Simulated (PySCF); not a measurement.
# C6H9NO2: a tour of settings, part 2 of 2

PySCF 2.14.0. Atoms count from 0. Earlier steps stand in the parts before.

### Step 5. Indirect couplings: PBE0/def2-SVPD

The job: settings as JSON, then the geometry in Å.

```
{"job": {"kind": "j", "xc": "PBE0", "basis": "def2-SVPD"}, "charge": 0, "multiplicity": 1}
C      2.639453     0.605088     0.695819
C      1.594208     0.604922    -0.391328
O      1.594985     1.389401    -1.309349
C      0.542638    -0.432616    -0.240034
C     -0.229666    -0.851790    -1.473571
C     -0.901496     0.002783    -0.465767
N     -1.921461    -0.529644     0.368297
C     -2.825803     0.250736     1.000147
O     -2.875151     1.450763     0.939785
H      3.369433     1.387754     0.510324
H      3.139270    -0.360836     0.729421
H      2.160815     0.775529     1.658060
H      0.712272    -1.174295     0.529293
H      0.068839    -0.388060    -2.401416
H     -0.518264    -1.888856    -1.557172
H     -1.071051     1.049478    -0.684022
H     -1.948614    -1.530560     0.488177
H     -3.539166    -0.353478     1.591677
```

Method: PBE0/def2-SVPD indirect spin-spin coupling, non-relativistic, gas phase.

The program printed:

```text
coarse grid: 15336 points
cycle   1  E = -438.1337948827  dE =  1.623e+00  |g| = 1.070e+00  |ddm| = 6.766e+00
cycle   2  E = -437.1229204240  dE =  1.011e+00  |g| = 2.459e+00  |ddm| = 5.871e+00
cycle   3  E = -438.3697325525  dE = -1.247e+00  |g| = 1.908e-01  |ddm| = 4.948e+00
cycle   4  E = -438.3754060590  dE = -5.674e-03  |g| = 1.213e-01  |ddm| = 4.475e-01
cycle   5  E = -438.3781570050  dE = -2.751e-03  |g| = 4.321e-02  |ddm| = 1.827e-01
cycle   6  E = -438.3785278756  dE = -3.709e-04  |g| = 9.598e-03  |ddm| = 6.530e-02
cycle   7  E = -438.3785440218  dE = -1.615e-05  |g| = 3.679e-03  |ddm| = 1.692e-02
cycle   8  E = -438.3785468612  dE = -2.839e-06  |g| = 7.789e-04  |ddm| = 6.597e-03
final grid: 149008 points
cycle   9  E = -438.4498888614  dE = -3.094e-05  |g| = 1.488e-02  |ddm| = 1.967e-01
cycle  10  E = -438.4497570841  dE =  1.318e-04  |g| = 2.972e-02  |ddm| = 5.326e-02
cycle  11  E = -438.4499336310  dE = -1.765e-04  |g| = 2.325e-03  |ddm| = 3.543e-02
cycle  12  E = -438.4499348911  dE = -1.260e-06  |g| = 2.153e-04  |ddm| = 4.000e-03
cycle  13  E = -438.4499348965  dE = -5.417e-09  |g| = 1.746e-04  |ddm| = 8.376e-04
cycle  14  E = -438.4499349023  dE = -5.868e-09  |g| = 5.401e-05  |ddm| = 2.904e-04
cycle  15  E = -438.4499349029  dE = -5.322e-10  |g| = 1.649e-05  |ddm| = 9.345e-05
converged SCF energy = -438.4499349029

Indirect spin-spin couplings (Hz)
  i      j    bonds     total        FC       PSO       DSO        SD
  0 C    9 H    1    164.647   163.114     0.844     0.690         -
  0 C   10 H    1    155.522   153.754     1.056     0.711         -
  0 C   11 H    1    154.672   152.922     1.034     0.716         -
  0 C   12 H    3      0.883     0.842    -0.132     0.174         -
  0 C   13 H    4     -0.168    -0.083     0.160    -0.244         -
  1 C    9 H    2     -9.372    -8.967    -0.395    -0.011         -
  1 C   10 H    2    -10.127   -10.012    -0.180     0.065         -
  1 C   11 H    2    -10.770   -10.683    -0.168     0.081         -
  1 C   12 H    2     -0.961    -0.369    -0.637     0.046         -
  1 C   13 H    3      5.861     6.074    -0.351     0.138         -
  1 C   14 H    3      3.134     3.239     0.201    -0.306         -
  1 C   15 H    3      4.325     4.331    -0.263     0.257         -
  2 O    9 H    3     -1.831    -2.482     0.637     0.014         -
  2 O   10 H    3     -4.625    -5.149     0.268     0.255         -
  2 O   11 H    3     -4.725    -5.225     0.254     0.247         -
  2 O   12 H    3     -1.401    -2.479     0.762     0.316         -
  2 O   13 H    4      0.272     0.151     0.300    -0.180         -
  2 O   14 H    4     -0.200    -0.258    -0.133     0.191         -
  2 O   15 H    4      0.194     0.252     0.106    -0.164         -
  3 C    9 H    3      7.807     7.942     0.228    -0.363         -
  3 C   10 H    3      0.193     0.193    -0.142     0.142         -
  3 C   11 H    3      0.129     0.134    -0.155     0.149         -
  3 C   12 H    1    198.809   197.097     0.476     1.236         -
  3 C   13 H    2     -6.123    -6.339     0.345    -0.129         -
  3 C   14 H    2     -3.829    -3.877     0.211    -0.163         -
  3 C   15 H    2     -3.635    -3.684     0.111    -0.062         -
  3 C   16 H    3      0.071     0.029    -0.002     0.044         -
  3 C   17 H    4     -0.498    -0.437     0.183    -0.245         -
  4 C    9 H    4      0.965     1.065     0.202    -0.303         -
  4 C   10 H    4     -0.524    -0.465     0.076    -0.135         -
  4 C   11 H    4      0.304     0.403     0.160    -0.259         -
  4 C   12 H    2     -2.872    -2.916     0.248    -0.204         -
  4 C   13 H    1    208.760   207.495     0.302     0.964         -
  4 C   14 H    1    196.256   194.735     0.572     0.948         -
  4 C   15 H    2     -3.636    -3.498     0.064    -0.202         -
  4 C   16 H    3      2.158     2.171    -0.092     0.079         -
  4 C   17 H    4     -0.205    -0.135     0.226    -0.296         -
  5 C    9 H    4      0.204     0.271     0.172    -0.238         -
  5 C   11 H    4     -0.525    -0.518    -0.027     0.020         -
  5 C   12 H    2     -5.285    -5.323     0.113    -0.074         -
  5 C   13 H    2     -3.389    -3.298     0.034    -0.125         -
  5 C   14 H    2     -6.581    -6.412     0.020    -0.189         -
  5 C   15 H    1    225.494   224.402    -0.242     1.334         -
  5 C   16 H    2     -1.726    -1.585     0.189    -0.331         -
  5 C   17 H    3      7.200     7.413     0.253    -0.466         -
  6 N   12 H    3     -3.076    -3.021     0.026    -0.082         -
  6 N   13 H    3     -2.336    -2.393    -0.088     0.145         -
  6 N   14 H    3     -3.866    -3.813    -0.003    -0.050         -
  6 N   15 H    2     -0.266    -0.194    -0.078     0.007         -
  6 N   16 H    1   -112.840  -110.311    -2.060    -0.469         -
  6 N   17 H    2    -17.432   -17.891     0.386     0.073         -
  7 C   14 H    4     -0.244    -0.166     0.142    -0.220         -
  7 C   15 H    3      3.288     3.620    -0.443     0.111         -
  7 C   16 H    2      2.606     3.876    -0.800    -0.471         -
  7 C   17 H    1    230.196   229.589    -0.607     1.214         -
  8 O   15 H    4      0.169    -0.039     0.425    -0.217         -
  8 O   16 H    3      0.494    -1.315     1.364     0.446         -
  8 O   17 H    2     -8.411   -10.205     1.402     0.392         -
  9 H   10 H    2    -13.573   -13.078     2.147    -2.642         -
  9 H   11 H    2    -13.958   -13.470     2.119    -2.608         -
  9 H   12 H    4      0.661     1.070     1.077    -1.485         -
  9 H   13 H    5     -0.300    -0.034     0.680    -0.946         -
  9 H   14 H    5     -0.367    -0.041     0.884    -1.209         -
  9 H   16 H    6     -0.233     0.008     0.698    -0.938         -
  9 H   17 H    7     -0.196    -0.005     0.531    -0.722         -
 10 H   11 H    2    -16.814   -16.419     2.088    -2.483         -
 10 H   12 H    4      0.670     0.288    -0.976     1.358         -
 10 H   15 H    5     -0.314    -0.012     0.774    -1.076         -
 10 H   17 H    7     -0.152    -0.010     0.428    -0.570         -
 11 H   12 H    4      0.323     0.039    -0.693     0.977         -
 11 H   13 H    5     -0.249     0.089     0.860    -1.198         -
 11 H   14 H    5     -0.262    -0.013     0.741    -0.989         -
 12 H   13 H    3      3.678     4.341     1.843    -2.506         -
 12 H   14 H    3      6.991     6.904     0.082     0.005         -
 12 H   15 H    3      1.498     2.172     1.636    -2.310         -
 12 H   16 H    4      0.267    -0.125    -0.901     1.293         -
 12 H   17 H    5      0.254     0.386     0.423    -0.555         -
 13 H   14 H    2     -9.234    -8.638     2.124    -2.719         -
 13 H   15 H    3      6.894     6.802    -0.084     0.176         -
 13 H   16 H    4     -0.620    -0.178     1.143    -1.585         -
 14 H   15 H    3      3.331     4.089     1.776    -2.533         -
 14 H   16 H    4      0.366    -0.148    -1.224     1.738         -
 14 H   17 H    5      0.234     0.397     0.559    -0.722         -
 15 H   16 H    3      7.947     8.877     2.508    -3.438         -
 15 H   17 H    4     -1.142    -0.496     1.238    -1.884         -
 16 H   17 H    3      1.759     1.812    -0.103     0.049         -
```

Run time: 54 s. Hardware: 1 thread of Arm Neoverse V1, shared host; peak memory 1.2 GiB.

This basis has no tight s functions, so the Fermi-contact terms are rough.

Key values: J(C7,H17) 230.2 Hz, J(C5,H15) 225.5 Hz, J(C4,H13) 208.8 Hz (means over like pairs).

### Step 6. NMR shieldings: PBE0/6-31++G**

Settings changed since step 5:

```diff
@@ -1,2 +1,2 @@
-{"job": {"kind": "j", "xc": "PBE0", "basis": "def2-SVPD"}, "charge": 0, "multiplicity": 1}
+{"job": {"kind": "nmr", "xc": "PBE0", "basis": "6-31++G**", "pop": false}, "charge": 0, "multiplicity": 1}
 C      2.639453     0.605088     0.695819
```

With the program's defaults for keys left out, this is: GIAO PBE0/6-31++G** NMR shielding, non-relativistic, gas phase.

The program printed:

```text
coarse grid: 15336 points
cycle   1  E = -438.5955436965  dE =  1.710e+00  |g| = 1.065e+00  |ddm| = 6.131e+00
cycle   2  E = -437.5821823705  dE =  1.013e+00  |g| = 2.451e+00  |ddm| = 8.749e+00
cycle   3  E = -438.8303890412  dE = -1.248e+00  |g| = 2.011e-01  |ddm| = 7.439e+00
cycle   4  E = -438.8369319166  dE = -6.543e-03  |g| = 1.252e-01  |ddm| = 1.204e+00
cycle   5  E = -438.8398591444  dE = -2.927e-03  |g| = 4.596e-02  |ddm| = 4.499e-01
cycle   6  E = -438.8402846993  dE = -4.256e-04  |g| = 9.530e-03  |ddm| = 1.074e-01
cycle   7  E = -438.8403005005  dE = -1.580e-05  |g| = 3.786e-03  |ddm| = 2.032e-02
cycle   8  E = -438.8403035549  dE = -3.054e-06  |g| = 8.004e-04  |ddm| = 1.513e-02
final grid: 149008 points
cycle   9  E = -438.7609477412  dE = -2.531e-05  |g| = 1.465e-02  |ddm| = 2.932e-01
cycle  10  E = -438.7608226333  dE =  1.251e-04  |g| = 2.892e-02  |ddm| = 1.105e-01
cycle  11  E = -438.7609927720  dE = -1.701e-04  |g| = 2.633e-03  |ddm| = 6.960e-02
cycle  12  E = -438.7609943825  dE = -1.610e-06  |g| = 2.118e-04  |ddm| = 1.029e-02
cycle  13  E = -438.7609943869  dE = -4.427e-09  |g| = 1.787e-04  |ddm| = 1.663e-03
cycle  14  E = -438.7609943932  dE = -6.216e-09  |g| = 5.388e-05  |ddm| = 4.773e-04
cycle  15  E = -438.7609943937  dE = -5.291e-10  |g| = 1.613e-05  |ddm| = 2.489e-04
converged SCF energy = -438.7609943937

GIAO shielding tensors (ppm)
atom      isotropic    diamagn.    paramagn.     s11        s22        s33       span
  0 C      165.927     249.864     -83.937    147.025    147.221    203.533     56.508
  1 C        1.277     251.623    -250.347    -66.533    -47.943    118.306    184.839
  2 O     -209.528     397.829    -607.357   -703.704   -307.049    382.169   1085.873
  3 C      165.721     268.750    -103.029    131.142    153.081    212.939     81.797
  4 C      180.923     252.033     -71.109    162.195    177.599    202.976     40.781
  5 C      161.210     251.507     -90.297    120.112    165.854    197.665     77.554
  6 N      138.705     325.859    -187.154     48.012    152.571    215.531    167.519
  7 C       48.529     243.348    -194.819    -36.082     71.941    109.729    145.811
  8 O      -29.720     387.979    -417.700   -309.620   -138.794    359.254    668.874
  9 H       29.852      29.419       0.434     26.415     27.755     35.388      8.973
 10 H       29.501      28.637       0.864     26.144     29.319     33.039      6.896
 11 H       29.388      29.668      -0.280     26.181     29.647     32.335      6.154
 12 H       30.040      33.212      -3.172     24.451     30.744     34.926     10.475
 13 H       30.018      32.365      -2.347     24.687     26.937     38.430     13.743
 14 H       31.078      31.397      -0.319     26.023     28.005     39.206     13.183
 15 H       27.527      33.058      -5.530     21.335     28.201     33.047     11.711
 16 H       27.517      31.010      -3.493     22.981     27.776     31.792      8.811
 17 H       23.472      23.998      -0.527     19.772     23.104     27.540      7.769
```

It took 35 s on 1 thread of Arm Neoverse V1, shared host; peak memory 1.1 GiB.

Shifts follow as δ = σ(reference) − σ, with reference shieldings (ppm) from runs at the same level and on the same kind of geometry: ¹H TMS 31.85, ¹³C TMS 198.5, ¹⁵N NH3 272.8, ¹⁷O H2O 338.1. The references are single molecules in the gas phase, so shifts against H2O, NH3, PH3, H3PO4 or CFCl3 are not on the usual liquid scales and can be off by tens of ppm. Atoms listed in one row are averaged.

```csv
atoms,environment,σ (ppm),δ (ppm)
C1,ketone carbonyl carbon,1.3,197.2
C7,amide carbonyl carbon,48.5,149.9
C5,three-membered-ring carbon,161.2,37.3
C3,three-membered-ring carbon,165.7,32.7
C0,methyl carbon α to a carbonyl,165.9,32.5
C4,three-membered-ring carbon,180.9,17.5
H17,hydrogen on an amide carbonyl carbon,23.47,8.38
H16,hydrogen on an amide-type nitrogen,27.52,4.34
H15,hydrogen on a three-membered-ring carbon,27.53,4.32
"H9, H10, H11",hydrogen on a methyl carbon α to a carbonyl,29.58,2.27
H13,hydrogen on a three-membered-ring carbon,30.02,1.83
H12,hydrogen on a three-membered-ring carbon,30.04,1.81
H14,hydrogen on a three-membered-ring carbon,31.08,0.77
O2,ketone oxygen,-209.5,547.6
O8,amide-type carbonyl oxygen,-29.7,367.8
N6,amide-type nitrogen,138.7,134.1
```

Ring of atoms C3, C4, C5: NICS(0) -42.3, NICS(1) -8.1, NICS(1)zz -21.5 ppm (means of both faces).

In rings of three or four atoms NICS is ruled by the nearby σ bonds, so it says little on aromaticity.

### Step 7. Side by side: spin-spin couplings

Couplings (Hz), each a mean over the pairs like the one named, with basis size and wall time:

```csv
run,C7–H17,C5–H15,C3–H12,C4–H13,C4–H14,C0–H9,N6–H16,functions,time
LC-wPBE/MINI,102.5,94.8,91.0,88.3,87.1,71.9,-44.1,54,13 s
PBE0/def2-SVPD,230.2,225.5,198.8,208.8,196.3,158.3,-112.8,258,54 s
```

### Step 8. Outcome

This closing draws on all 2 parts.

```
                                                               quantity                                            value
                                         lowest singlet (PBE0/pcSseg-1)                      4.60 eV (270 nm), f = 0.003
                               brightest single state of those computed                      state 3, 5.97 eV, f = 0.187
                                                         lowest triplet                                          3.99 eV
                           largest coupling of the table (LC-wPBE/MINI)                         ¹J(C,H) C7–H17, 102.5 Hz
                                ¹³C shifts against TMS (PBE0/6-31++G**)         197.2, 149.9, 37.3, 32.7, 32.5, 17.5 ppm
¹H shifts against TMS (PBE0/6-31++G**, means over atoms taken as alike)     8.38, 4.34, 4.32, 2.27, 1.83, 1.81, 0.77 ppm
                                ¹⁷O shifts against H2O (PBE0/6-31++G**)                                 547.6, 367.8 ppm
                                ¹⁵N shifts against NH3 (PBE0/6-31++G**)                                        134.1 ppm
                               range of J(C7,H17), mean over like pairs                                102.5 to 230.2 Hz
                                          property runs in this session  5, of which 1 failed and 1 gave unsound results
```

**Reading.** Single values in the summary come from the first run of each kind that ended normally (PBE0/pcSseg-1; LC-wPBE/MINI; PBE0/6-31++G**), which need not be the best level. A minimal basis gives no usable values, so read them as a test of settings alone. The first singlet state (HOMO→LUMO 0.57, HOMO−1→LUMO 0.23) lies at 4.60 eV and is weak; of the 25 states computed, the strongest absorption comes from state 3 at 5.97 eV (the last state computed is bright too, and its partners may lie past the list). The lowest triplet lies 0.60 eV below the lowest singlet. Of the pairs tabulated at LC-wPBE/MINI, C7–H17 couples most strongly (102.5 Hz; Fermi contact 100.8 Hz). Couplings across rotatable bonds belong to this one conformer; where others are populated, the observed values are averages. At PBE0/6-31++G**: The widest tensor belongs to O2: span 1086 ppm, with a paramagnetic part of -607 ppm. The coupling C7–H17, as a mean over pairs of its kind, runs from 102.5 Hz (LC-wPBE/MINI) to 230.2 Hz (PBE0/def2-SVPD). Couplings from bases without tight functions are rough.
